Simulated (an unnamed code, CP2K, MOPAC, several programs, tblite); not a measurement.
Energy against volume for MgSnP2, ordered on the zincblende lattice (P-4m2) with 4 atoms a cell, at fixed shape and fractional coordinates, computed by several methods (PBE and r2SCAN, where shown, with plane waves in the unnamed code); the cell shown is that of r2SCAN. With free coordinates or axes held, a curve is too stiff, and on another method's shape its minimum isn't the method's own volume. It is tetragonal, P-4m2 (No. 115); a = 4.085 Å, c = 5.970 Å in the conventional setting, 24.90 Å³ an atom. Mg is surrounded by 4 P at 2.52 Å; P is surrounded by 2 Mg at 2.52 Å and 2 Sn at 2.53 Å; Sn is surrounded by 4 P at 2.53 Å. Note: simulated data, non-magnetic, for a generated structure that need not be the stable one. Energies count from each curve's lowest point; fits are third-order Birch-Murnaghan.

```
Mg P Sn
1.0
     4.08476    0.00000    0.00000
     0.00000    4.08476    0.00000
     0.00000    0.00000    5.96985
Mg P Sn
1 2 1
Direct
  0.00000 0.00000 0.00000
  0.00000 0.50000 0.24852
  0.50000 0.00000 0.75148
  0.50000 0.50000 0.50000
```

light PBE (260 eV and a coarse mesh), on the shape of the cell shown:

| V (Å³/atom) | E (meV/atom) |
| --- | --- |
| 22.910 | 89.79 |
| 23.906 | 37.84 |
| 24.902 | 14.41 |
| 25.898 | 1.94 |
| 26.894 | 0.00 |
| 27.890 | 19.79 |

The points scatter about the fit by more than 0.3 meV an atom, since at so low a cutoff the number of plane waves jumps with the volume, so no fit is quoted.

Q: PM7 (MOPAC), on the shape of the cell shown, as a cluster of 32 atoms at the zone centre, gives
```csv
V (Å³/atom),E (meV/atom)
21.914,184.28
23.408,51.80
24.902,0.00
26.396,9.28
27.890,64.03
```
What equilibrium volume and bulk modulus follow?

A: V₀ = 25.38 Å³ an atom and B₀ = 100 GPa.

PBE/DZVP (CP2K), on the shape of the cell shown:
```
V (Å³/atom)  E (meV/atom)
     21.914        135.95
     23.408         42.59
     24.902          4.81
     26.396          0.00
     27.890         21.76
```
The points scatter about the fit by more than 0.3 meV an atom, so no fit is quoted.

Q: GFN1-xTB (tblite), on the shape of the cell shown, as a cluster of 32 atoms at the zone centre, gives

| V (Å³/atom) | E (meV/atom) |
| --- | --- |
| 21.914 | 101.52 |
| 23.408 | 28.00 |
| 24.902 | 0.00 |
| 26.396 | 5.67 |
| 27.890 | 36.66 |

This method gives a far smaller gap than DFT, or none.
What equilibrium volume and bulk modulus follow?

A: V₀ = 25.34 Å³ an atom and B₀ = 56 GPa.

PBE/SZV (CP2K), on the shape of the cell shown:
```tsv
V (Å³/atom)	E (meV/atom)
21.914	177.08
23.408	69.41
24.902	17.40
26.396	0.00
27.890	9.44
```
The points scatter about the fit by more than 0.3 meV an atom, so no fit is quoted.

No spin-orbit coupling is included; it can move band edges with weight on the heavy atoms by tenths of an eV.

Wall time of the runs, where recorded: PBE single point in the unnamed code (6 runs, 4 atoms), 0.38 to 0.54 s each on 2 threads. They ran on AMD EPYC 9B14 (Zen 4). Each time covers all that its run computed. The hosts were shared, and the unnamed code was a development build.
